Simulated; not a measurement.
# P2C3: one candidate of a structure search, part 2 of 2

The task: take a trial cell of P2C3 to zero force and stress.

DFT PBE, scalar-relativistic, plane waves, PAW. Earlier steps stand in the parts before.

**5. Spin check on a coarse mesh**

input.yaml reads:

```yaml
crystal:
  lattice:
    - [2.4721464853, 1.4272944387, 2.2299533281]
    - [-2.4721464853, 1.4272944387, 2.2299533281]
    - [0.0, -2.8545888775, 2.2299533281]
  atoms:
    - { symbol: P, position: [0.2693017993, 0.2693017993, 0.2693017993] }
    - { symbol: P, position: [0.7306982007, 0.7306982007, 0.7306982007] }
    - { symbol: C, position: [0.178846207, 0.821153793, 0.5], spin: 1.0 }
    - { symbol: C, position: [0.5, 0.178846207, 0.821153793], spin: 1.0 }
    - { symbol: C, position: [0.821153793, 0.5, 0.178846207], spin: 1.0 }
basis:
  ecutwfc: 420
kpoints:
  mp_grid: { grid: [6, 6, 6] }
hamiltonian:
  xc: pbe
scf:
  occupations: { method: gaussian, width: 0.1 }
  lower_state_search: "off"
output:
  forces: true
  stress: true
  eigenvalues: true
  populations: true
magnetization:
  spin_polarized: true
```

Command:

```console
> dft run input.yaml --threads 1 --pin off --max-ram 2560MiB --backend cpu --events-out ev --progress --plain --runs-dir out
```

Output, cut to the lines that bear on the results:

```text
[...]
SCF converged after 14 iterations
Magnetization: -0.0000 μB (11.0000 up, 11.0000 down)
Absolute magnetization: 0.0000 μB (∫|ρ↑−ρ↓|, with the PAW one-centre terms)
Spin contamination: 0.0000 ħ² per cell (⟨S²⟩ above its minimum at these occupations)
[...]
  k-point 0 ↑: bands = ["-7.2164", "0.2108", "0.2108", "0.5960", "4.7514", "5.7807", "5.7807", "7.2908", "7.2908", "10.5571", "10.7316", "10.7316", "13.6737", "14.2537", "14.2537", "15.3212", "17.4645", "19.1022"]
[...]
--- Löwdin populations: 5 sites ---
  site symbol       q [e]    m [muB]
     0      P      3.7469     0.0000
     1      P      3.7469     0.0000
     2      C      4.7036    -0.0000
     3      C      4.7036    -0.0000
     4      C      4.7036    -0.0000
  spilling = 0.017977 (of n_electrons = 22.000000)
```

Wall time 9.4 s (1 thread of Intel Xeon at 2.70GHz, shared host); peak memory 0.36 GiB.

Per atom:

| atom | Löwdin electrons |
| --- | --- |
| P1 | 3.75 |
| P2 | 3.75 |
| C3 | 4.70 |
| C4 | 4.70 |
| C5 | 4.70 |

The Löwdin counts miss 0.40 of the 22 electrons, which the atomic orbitals do not span, so they are no charges.

The same cell is solved with trial moments on C. The largest site moment that stays is 0.00 μB and the cell's total 0.00 μB. The workflow keeps spin only above 0.25 μB on a site, so the next run goes without spin.

**6. Full relaxation**

The end of the coarse run is made exact in the group found at a tolerance of 0.06 Å and reduced to its primitive cell.

input.yaml reads:

```yaml
crystal:
  lattice:
    - [2.4721464853, 1.4272944387, 2.2299533281]
    - [-2.4721464853, 1.4272944387, 2.2299533281]
    - [0.0, -2.8545888775, 2.2299533281]
  atoms:
    - { symbol: P, position: [0.2693017993, 0.2693017993, 0.2693017993] }
    - { symbol: P, position: [0.7306982007, 0.7306982007, 0.7306982007] }
    - { symbol: C, position: [0.178846207, 0.821153793, 0.5] }
    - { symbol: C, position: [0.5, 0.178846207, 0.821153793] }
    - { symbol: C, position: [0.821153793, 0.5, 0.178846207] }
basis:
  ecutwfc: 420
kpoints:
  mp_grid: { grid: [12, 12, 12] }
hamiltonian:
  xc: pbe
scf:
  occupations: { method: gaussian, width: 0.1 }
output:
  forces: true
  stress: true
  eigenvalues: true
relax:
  adjacent_minimum: "off"
  f_tol: 0.01
  max_steps: 80
  cell: { stress_tol: 0.05 }
```

Command:

```console
> dft run input.yaml --threads 1 --pin off --max-ram 2560MiB --backend cpu --events-out ev --progress --plain --runs-dir out
```

Output:

```text
Warning: RAYON_NUM_THREADS=1 ignored (pool sized by the plan → 1); use --threads N
[... 9 set-up lines as earlier in the session ...]
Crystal: 5 atoms, lattice volume = 47.210 Å³
Basis set: ecut = 420 eV, 919 PW (Γ), exchange–correlation on 50×50×50 points (8 copies of the dense FFT grid, shifted against one another)
Bands: 16, of which v1, the nominal top of the filled ones, is band 11 counted from 1 (10 counted from 0)
[... 1 set-up line as earlier in the session ...]
Space group: R32 (ITA 155), of the structure as read, at distance tolerance 3.6e-5 Å
k-points: 189 of 1728 (time reversal used)
[... 8 set-up lines as earlier in the session ...]
SCF iter   1: F=—  HF=-2256.332530 eV  |F-HF|=—  |Δ(HF+E_count)|=         —  Δρ=1.08e-2  dr2=2.94e-2  ethr=1.77e-3  ⟨swp⟩=5.9  Hψ=18794  notcnv=0
preconditioner: auto → Kerker (q_TF=auto, 2.402 Å⁻¹)  [metal: Δε(μ)=0.017 eV  Ē_g=11.118 eV  σ=0.100 eV  W_gap=0.10  n_scr=12 (ndim 8)  ℏωp=25.3 eV  f_vac=0.000  D(μ)=1.44/eV (n_scr^D=6)]
SCF iter   2: F=—  HF=-2256.329165 eV  |F-HF|=—  |Δ(HF+E_count)|=   3.36e-3  Δρ=6.22e-3  dr2=1.03e-2  ethr=1.34e-4  ⟨swp⟩=1.0  Hψ=4536  notcnv=0
SCF iter   3: F=—  HF=-2256.327143 eV  |F-HF|=—  |Δ(HF+E_count)|=   2.02e-3  Δρ=6.25e-4  dr2=1.16e-4  ethr=4.70e-5  ⟨swp⟩=2.0  Hψ=4982  notcnv=0
SCF iter   4: F=—  HF=-2256.327145 eV  |F-HF|=—  |Δ(HF+E_count)|=   2.51e-6  Δρ=2.62e-4  dr2=1.87e-5  ethr=5.25e-7  ⟨swp⟩=2.4  Hψ=5018  notcnv=0
SCF iter   5: F=—  HF=-2256.327076 eV  |F-HF|=—  |Δ(HF+E_count)|=   6.92e-5  Δρ=4.41e-5  dr2=8.64e-7  ethr=8.49e-8  ⟨swp⟩=2.7  Hψ=4761  notcnv=0
SCF iter   6: F=—  HF=-2256.327076 eV  |F-HF|=—  |Δ(HF+E_count)|=   2.15e-7  Δρ=1.76e-5  dr2=1.62e-7  ethr=4.55e-10  ⟨swp⟩=8.1  Hψ=15796  notcnv=0
SCF iter   7: F=-2256.327076 eV  HF=-2256.327076 eV  |F-HF|=1.57e-9  |Δ(HF+E_count)|=   4.88e-8  Δρ=2.81e-6  dr2=3.71e-9  ethr=4.55e-10  ⟨swp⟩=4.0  Hψ=10130  notcnv=0
SCF 1 converged in 7 iterations: F = -2256.327076 eV  dr2 = 3.71e-9
relax step   1: F+E_penalty+E_count = -2256.32707644 eV  Δ(F+E_penalty+E_count) = +0.000e0 eV  max|allowed force component| = 3.471e-2 eV/Å  Δτ_max = 0.0000 Å  P = -0.251 GPa  Ω = 47.210 Å³  (7 SCF iters, dr2 threshold 1.00e-7 eV, accepted)
Crystal: 5 atoms, lattice volume = 47.172 Å³
[... 2 set-up lines as earlier in the session ...]
iter 1 solved again at ethr=3.94e-7 eV; its pass at ethr=3.10e-3 eV (dr2=8.68e-5 eV) is discarded
SCF iter   1: F=—  HF=-2256.327518 eV  |F-HF|=—  |Δ(HF+E_count)|=         —  Δρ=5.07e-4  dr2=8.13e-5  ethr=3.94e-7  ⟨swp⟩=2.6  Hψ=20468  notcnv=0
preconditioner: auto → Kerker (q_TF=auto, 2.403 Å⁻¹)  [metal: Δε(μ)=0.017 eV  Ē_g=11.123 eV  σ=0.100 eV  W_gap=0.10  n_scr=12 (ndim 8)  ℏωp=25.4 eV  f_vac=0.000  D(μ)=1.45/eV (n_scr^D=6)]
SCF iter   2: F=—  HF=-2256.327431 eV  |F-HF|=—  |Δ(HF+E_count)|=   8.69e-5  Δρ=2.51e-4  dr2=1.54e-5  ethr=3.69e-7  ⟨swp⟩=2.0  Hψ=4814  notcnv=0
SCF iter   3: F=—  HF=-2256.327431 eV  |F-HF|=—  |Δ(HF+E_count)|=   1.59e-7  Δρ=5.67e-5  dr2=7.86e-7  ethr=6.98e-8  ⟨swp⟩=2.0  Hψ=5092  notcnv=0
SCF iter   4: F=-2256.327431 eV  HF=-2256.327431 eV  |F-HF|=1.40e-8  |Δ(HF+E_count)|=   3.03e-7  Δρ=7.60e-6  dr2=3.00e-8  ethr=2.27e-9  ⟨swp⟩=5.1  Hψ=14363  notcnv=0
SCF 2 converged in 4 iterations: F = -2256.327431 eV  dr2 = 3.00e-8
relax step   2: F+E_penalty+E_count = -2256.32743120 eV  Δ(F+E_penalty+E_count) = -3.548e-4 eV  max|allowed force component| = 3.122e-2 eV/Å  Δτ_max = 0.0022 Å  P = -0.136 GPa  Ω = 47.172 Å³  energy of the carried Pulay correction = +7.660e-5 eV  (4 SCF iters, dr2 threshold 5.00e-7 eV, accepted)
Crystal: 5 atoms, lattice volume = 47.159 Å³
iter 1 solved again at ethr=2.27e-8 eV; its pass at ethr=3.10e-3 eV (dr2=4.99e-6 eV) is discarded
SCF iter   1: F=—  HF=-2256.327617 eV  |F-HF|=—  |Δ(HF+E_count)|=         —  Δρ=1.35e-4  dr2=5.91e-6  ethr=2.27e-8  ⟨swp⟩=2.5  Hψ=20664  notcnv=0
preconditioner: auto → Kerker (q_TF=auto, 2.403 Å⁻¹)  [metal: Δε(μ)=0.018 eV  Ē_g=11.124 eV  σ=0.100 eV  W_gap=0.10  n_scr=12 (ndim 8)  ℏωp=25.4 eV  f_vac=0.000  D(μ)=1.45/eV (n_scr^D=6)]
SCF iter   2: F=—  HF=-2256.327542 eV  |F-HF|=—  |Δ(HF+E_count)|=   7.48e-5  Δρ=6.88e-5  dr2=1.45e-6  ethr=2.27e-8  ⟨swp⟩=2.0  Hψ=4910  notcnv=0
SCF iter   3: F=-2256.327542 eV  HF=-2256.327542 eV  |F-HF|=1.09e-8  |Δ(HF+E_count)|=   3.50e-7  Δρ=1.13e-5  dr2=6.66e-8  ethr=1.06e-9  ⟨swp⟩=3.7  Hψ=14250  notcnv=0
SCF 3 converged in 3 iterations: F = -2256.327542 eV  dr2 = 6.66e-8
relax step   3: F+E_penalty+E_count = -2256.32754171 eV  Δ(F+E_penalty+E_count) = -1.105e-4 eV  max|allowed force component| = 1.974e-2 eV/Å  Δτ_max = 0.0008 Å  P = -0.022 GPa  Ω = 47.159 Å³  energy of the carried Pulay correction = +1.018e-4 eV  (3 SCF iters, dr2 threshold 2.32e-7 eV, accepted)
Crystal: 5 atoms, lattice volume = 47.168 Å³
iter 1 solved again at ethr=6.82e-8 eV; its pass at ethr=3.10e-3 eV (dr2=1.50e-5 eV) is discarded
SCF iter   1: F=—  HF=-2256.327682 eV  |F-HF|=—  |Δ(HF+E_count)|=         —  Δρ=2.29e-4  dr2=1.86e-5  ethr=6.82e-8  ⟨swp⟩=3.3  Hψ=21407  notcnv=0
preconditioner: auto → Kerker (q_TF=auto, 2.403 Å⁻¹)  [metal: Δε(μ)=0.020 eV  Ē_g=11.123 eV  σ=0.100 eV  W_gap=0.11  n_scr=12 (ndim 8)  ℏωp=25.4 eV  f_vac=0.000  D(μ)=1.43/eV (n_scr^D=6)]
SCF iter   2: F=—  HF=-2256.327606 eV  |F-HF|=—  |Δ(HF+E_count)|=   7.58e-5  Δρ=1.26e-4  dr2=5.56e-6  ethr=6.82e-8  ⟨swp⟩=1.5  Hψ=3701  notcnv=0
SCF iter   3: F=—  HF=-2256.327605 eV  |F-HF|=—  |Δ(HF+E_count)|=   1.22e-6  Δρ=1.19e-5  dr2=3.84e-8  ethr=2.53e-8  ⟨swp⟩=2.5  Hψ=4777  notcnv=0
SCF iter   4: F=-2256.327605 eV  HF=-2256.327605 eV  |F-HF|=1.25e-9  |Δ(HF+E_count)|=   8.54e-9  Δρ=3.88e-6  dr2=5.57e-9  ethr=1.11e-10  ⟨swp⟩=5.0  Hψ=12916  notcnv=0
SCF 4 converged in 4 iterations: F = -2256.327605 eV  dr2 = 5.57e-9
relax step   4: F+E_penalty+E_count = -2256.32760464 eV  Δ(F+E_penalty+E_count) = -6.293e-5 eV  max|allowed force component| = 1.157e-2 eV/Å  Δτ_max = 0.0016 Å  P = +0.059 GPa  Ω = 47.168 Å³  energy of the carried Pulay correction = +8.429e-5 eV  (4 SCF iters, dr2 threshold 2.44e-8 eV, accepted)
Crystal: 5 atoms, lattice volume = 47.220 Å³
iter 1 solved again at ethr=3.38e-7 eV; its pass at ethr=3.10e-3 eV (dr2=7.44e-5 eV) is discarded
SCF iter   1: F=—  HF=-2256.327695 eV  |F-HF|=—  |Δ(HF+E_count)|=         —  Δρ=4.84e-4  dr2=8.95e-5  ethr=3.38e-7  ⟨swp⟩=3.1  Hψ=21927  notcnv=0
preconditioner: auto → Kerker (q_TF=auto, 2.402 Å⁻¹)  [metal: Δε(μ)=0.015 eV  Ē_g=11.116 eV  σ=0.100 eV  W_gap=0.08  n_scr=12 (ndim 8)  ℏωp=25.3 eV  f_vac=0.000  D(μ)=1.40/eV (n_scr^D=6)]
SCF iter   2: F=—  HF=-2256.327611 eV  |F-HF|=—  |Δ(HF+E_count)|=   8.46e-5  Δρ=2.74e-4  dr2=2.90e-5  ethr=3.38e-7  ⟨swp⟩=1.1  Hψ=3183  notcnv=0
SCF iter   3: F=—  HF=-2256.327605 eV  |F-HF|=—  |Δ(HF+E_count)|=   6.30e-6  Δρ=2.62e-5  dr2=1.86e-7  ethr=1.32e-7  ⟨swp⟩=2.1  Hψ=4440  notcnv=0
SCF iter   4: F=—  HF=-2256.327606 eV  |F-HF|=—  |Δ(HF+E_count)|=   1.06e-6  Δρ=5.19e-6  dr2=1.27e-8  ethr=7.21e-11  ⟨swp⟩=6.6  Hψ=16345  notcnv=0
SCF iter   5: F=-2256.327606 eV  HF=-2256.327606 eV  |F-HF|=2.38e-10  |Δ(HF+E_count)|=   1.08e-9  Δρ=1.49e-6  dr2=1.05e-9  ethr=5.78e-11  ⟨swp⟩=2.7  Hψ=11025  notcnv=0
SCF 5 converged in 5 iterations: F = -2256.327606 eV  dr2 = 1.05e-9
relax step   5: F+E_penalty+E_count = -2256.32760560 eV  Δ(F+E_penalty+E_count) = -9.564e-7 eV  max|allowed force component| = 4.293e-3 eV/Å  Δτ_max = 0.0033 Å  P = +0.087 GPa  Ω = 47.220 Å³  energy of the carried Pulay correction = -2.001e-5 eV  (5 SCF iters, dr2 threshold 1.59e-8 eV, accepted)
Crystal: 5 atoms, lattice volume = 47.265 Å³
iter 1 solved again at ethr=1.43e-7 eV; its pass at ethr=3.10e-3 eV (dr2=3.14e-5 eV) is discarded
SCF iter   1: F=—  HF=-2256.327626 eV  |F-HF|=—  |Δ(HF+E_count)|=         —  Δρ=2.91e-4  dr2=3.50e-5  ethr=1.43e-7  ⟨swp⟩=2.9  Hψ=21086  notcnv=0
preconditioner: auto → Kerker (q_TF=auto, 2.402 Å⁻¹)  [metal: Δε(μ)=0.007 eV  Ē_g=11.110 eV  σ=0.100 eV  W_gap=0.04  n_scr=12 (ndim 8)  ℏωp=25.3 eV  f_vac=0.000  D(μ)=1.39/eV (n_scr^D=6)]
SCF iter   2: F=—  HF=-2256.327551 eV  |F-HF|=—  |Δ(HF+E_count)|=   7.44e-5  Δρ=1.62e-4  dr2=1.10e-5  ethr=1.43e-7  ⟨swp⟩=1.2  Hψ=3320  notcnv=0
SCF iter   3: F=—  HF=-2256.327549 eV  |F-HF|=—  |Δ(HF+E_count)|=   2.39e-6  Δρ=2.06e-5  dr2=2.22e-7  ethr=5.01e-8  ⟨swp⟩=2.5  Hψ=4611  notcnv=0
SCF iter   4: F=-2256.327549 eV  HF=-2256.327549 eV  |F-HF|=3.69e-9  |Δ(HF+E_count)|=   9.79e-9  Δρ=8.25e-6  dr2=2.72e-8  ethr=2.66e-10  ⟨swp⟩=5.8  Hψ=13775  notcnv=0
SCF 6 converged in 4 iterations: F = -2256.327549 eV  dr2 = 2.72e-8
relax step   6: F+E_penalty+E_count = -2256.32754892 eV  Δ(F+E_penalty+E_count) = +5.668e-5 eV  max|allowed force component| = 3.521e-4 eV/Å  Δτ_max = 0.0016 Å  P = +0.010 GPa  Ω = 47.265 Å³  energy of the carried Pulay correction = -1.107e-4 eV  (4 SCF iters, dr2 threshold 5.86e-8 eV, accepted)
[... 1 set-up line as earlier in the session ...]
iter 1 solved again at ethr=3.36e-7 eV; its pass at ethr=3.10e-3 eV (dr2=7.39e-5 eV) is discarded
SCF iter   1: F=—  HF=-2256.327766 eV  |F-HF|=—  |Δ(HF+E_count)|=         —  Δρ=1.44e-5  dr2=3.74e-8  ethr=3.36e-7  ⟨swp⟩=3.0  Hψ=26866  notcnv=0
eigensolver tolerance schedule: the retry pair's looser diagonalisation over-reported the residual by 1974.19 of it (diagonalisation noise at 0.27 of the residual, at the tolerance the schedule requests for it); recorded, not acted on — ethr = c·dr2/N_el stays at c = 1.0e-1
preconditioner: auto → Kerker (q_TF=auto, 2.402 Å⁻¹)  [metal: Δε(μ)=0.008 eV  Ē_g=11.110 eV  σ=0.100 eV  W_gap=0.04  n_scr=12 (ndim 8)  ℏωp=25.3 eV  f_vac=0.000  D(μ)=1.39/eV (n_scr^D=6)]
SCF iter   2: F=—  HF=-2256.327697 eV  |F-HF|=—  |Δ(HF+E_count)|=   6.87e-5  Δρ=8.17e-6  dr2=1.49e-8  ethr=1.70e-10  ⟨swp⟩=2.1  Hψ=5154  notcnv=0
SCF iter   3: F=—  HF=-2256.327697 eV  |F-HF|=—  |Δ(HF+E_count)|=   1.42e-8  Δρ=1.84e-6  dr2=1.95e-9  ethr=6.79e-11  ⟨swp⟩=2.0  Hψ=5104  notcnv=0
SCF iter   4: F=—  HF=-2256.327697 eV  |F-HF|=—  |Δ(HF+E_count)|=  2.01e-10  Δρ=8.78e-7  dr2=1.99e-10  ethr=8.88e-12  ⟨swp⟩=2.1  Hψ=5095  notcnv=0
SCF iter   5: F=-2256.327697 eV  HF=-2256.327697 eV  |F-HF|=1.36e-12  |Δ(HF+E_count)|=  1.69e-10  Δρ=1.08e-7  dr2=4.28e-12  ethr=1.00e-12  ⟨swp⟩=5.9  Hψ=13781  notcnv=0
SCF 7 converged in 5 iterations: F = -2256.327697 eV  dr2 = 4.28e-12
relax step   7: F+E_penalty+E_count = -2256.32769742 eV  Δ(F+E_penalty+E_count) = -1.485e-4 eV  max|allowed force component| = 2.806e-4 eV/Å  Δτ_max = 0.0000 Å  P = +0.015 GPa  Ω = 47.265 Å³  stress off target by 3.22e-2 GPa  SCF on the basis re-selected at this cell (its energy is not comparable with the rows above)  (5 SCF iters)
basis re-selected at this cell: Δ(F+E_penalty+E_count) = -1.485e-4 eV, ΔP = +0.005 GPa vs the last step (what re-selecting the basis moved, of the pressure what is left beyond the Pulay correction that the steps carried, after the strain that the cell walked since its last selection, with what the two solves' SCF thresholds leave and, on support functions, any second-order correction that the steps lacked; it is no measure of the basis error at this ecutwfc). This SCF's stress stands 3.22e-2 GPa from its target on what of the cell is left free (relax.cell.stress_tol is 5.00e-2 GPa) and its largest allowed force component is 2.81e-4 eV/Å (relax.f_tol is 1.00e-2 eV/Å): within both
SCF converged after 5 iterations
Free energy (F): -2256.327697 eV
Harris-Foulkes:  -2256.327697 eV  (|F-HF|=1.36e-12)
Internal energy: -2256.320738 eV  (E = F + TS)
E sigma→0 (E₀):  -2256.324218 eV
Entropy (-TS):   -0.006959 eV (-1.392 meV/atom)
Fermi energy:    11.734849 eV
--- Per-component energies (eV) ---
  E_band       = 85.104575
  E_kinetic    = 412.593352
  E_local      = -280.832833  (includes V_loc(G=0)·N_el)
  E_nonlocal   = 145.677915
  E_hartree    = 71.736679
  E_xc         = -269.759912
  E_vxc        = -303.913576  (∫ρ·V_xc dr)
  E_paw        = -1433.642300  (= ΣΔE_a)
  E_vpaw       = -31.893683  (= ΣTr[D̂ρ^β])
  E_aug_tail   = 0.000023  (compensation charges beyond the density's cutoff)
  E_ewald      = -902.093662
  E_smearing   = -0.006959  (= −TS)
  E_closure    = 0.000000  (closes the sum)
  Σ components = -2256.327697   (vs F -2256.327697, Δ=0.00e0)
--- Forces (eV/Å), atoms counted from 1 ---
  atom   1  P     -0.00000000     0.00000000    -0.00002492
  atom   2  P     -0.00000000    -0.00000000     0.00002492
  atom   3  C     -0.00028064    -0.00000000    -0.00000000
  atom   4  C      0.00014032    -0.00024304    -0.00000000
  atom   5  C      0.00014032     0.00024304     0.00000000
  max |Σ_I F_I| component: 4.44e-16 eV/Å
--- Stress (GPa, compression-positive) ---
        0.032195       0.000000       0.000000
        0.000000       0.032195       0.000000
        0.000000       0.000000      -0.018904
  P = ⅓ Tr σ = 0.0152 GPa (0.152 kbar)
--- Band table (eV; the first three rows and the last of 189) ---
  k-point 0: bands = ["-7.2244", "0.1777", "0.1777", "0.5414", "4.7852", "5.7704", "5.7704", "7.2615", "7.2615", "10.5886", "10.7187", "10.7187", "13.6131", "14.2369", "14.2369", "15.3281"]
  k-point 1: bands = ["-7.1593", "-0.5205", "0.3024", "1.0633", "4.5969", "5.5460", "6.2720", "6.8221", "7.6420", "10.1307", "10.4796", "11.1490", "13.7586", "14.0175", "14.7685", "15.2228"]
  k-point 2: bands = ["-6.9644", "-1.4145", "0.4692", "1.6803", "4.3427", "5.2739", "6.3398", "6.8584", "8.1217", "9.5227", "10.0703", "11.5394", "13.7363", "14.5847", "14.9546", "15.4178"]
  k-point 188: bands = ["-2.3710", "-1.9485", "-1.4620", "-1.4620", "1.4189", "3.2467", "3.2467", "3.8458", "12.1798", "12.1798", "13.7291", "13.7291", "16.2113", "17.2677", "18.9672", "18.9672"]
--- Relaxed structure (6 steps of the walk, 6 accepted, 1 SCFs on fresh bases) ---
  F+E_penalty+E_count = -2256.32769742 eV   max|allowed force component| = 2.806e-4 eV/Å   (the final SCF, on the basis selected at the relaxed cell)
  cell:  # Å, volume = 47.2655 Å³
    - [2.4757602261235965, 1.42938083298479, 2.2260565334257763]
    - [-2.4757602261235965, 1.42938083298479, 2.2260565334257763]
    - [-2.5449015142768486e-33, -2.8587616660194923, 2.2260565333937268]
  atoms:
    - { symbol: P, position: [0.2679070210402311, 0.2679070210402311, 0.2679070210402311] }
    - { symbol: P, position: [0.7320929789597689, 0.7320929789597689, 0.7320929789597689] }
    - { symbol: C, position: [0.17792611993516722, 0.8220738800648328, 0.49999999999999994] }
    - { symbol: C, position: [0.5, 0.17792611993516727, 0.8220738800648326] }
    - { symbol: C, position: [0.8220738800648327, 0.4999999999999999, 0.17792611993516727] }
```

Run time: 98 s. Hardware: 1 thread of Intel Xeon at 2.70GHz, shared host; peak memory 0.48 GiB.

Step by step:

```
step  E - E(step 1) (eV/cell)  largest force component (eV/Å)  pressure (GPa)  volume (Å³)
   1                   0.0000                          0.0347           -0.25        47.21
   2                  -0.0004                          0.0312           -0.14        47.17
   3                  -0.0005                          0.0197           -0.02        47.16
   4                  -0.0005                          0.0116            0.06        47.17
   5                  -0.0005                          0.0043            0.09        47.22
   6                  -0.0005                          0.0004            0.01        47.27
   7                  -0.0006                          0.0003            0.02        47.27
```

Step 1 is the start. Step 7 repeats the geometry before it on a plane-wave basis chosen anew for that cell, so its energy need not be comparable with the rows above.

Lengths and angles in the start's conventional setting:

|  | before | after | change |
| --- | --- | --- | --- |
| a (Å) | 4.944 | 4.952 | +0.1 % |
| b (Å) | 4.944 | 4.952 | +0.1 % |
| c (Å) | 6.690 | 6.678 | -0.2 % |
| volume (Å³/atom) | 9.44 | 9.45 | +0.1 % |
| shortest distance (Å) | 1.814 | 1.810 | -0.2 % |
| space group (0.01 Å) | R32 | R32 | same |

Forces and stress were held to the start's 6 operations: a distortion of lower symmetry was not tested.

**7. What came out**

What follows sums up all 2 parts. Changes of volume or cell count from the first structure of part 1.

| quantity | value |
| --- | --- |
| symmetry at the end (tolerance 0.05 Å) | space group R32 (No. 155) |
| conventional cell | a = 4.952 Å, b = 4.952 Å, c = 6.678 Å, α = 90.00°, β = 90.00°, γ = 120.00° |
| volume | 9.45 Å³/atom |
| energy over the elements, black P | +1.57 eV/atom |
| gap on the mesh | none (metal) |

What this shows: The space group R32 (No. 155) is kept, and the volume per atom shrinks by 28.9 % from the first guess. With a positive formation energy it can't be a ground state. No finished test with a distortion of lower symmetry is shown, so the end may be a saddle point. Other magnetic orders were not searched.
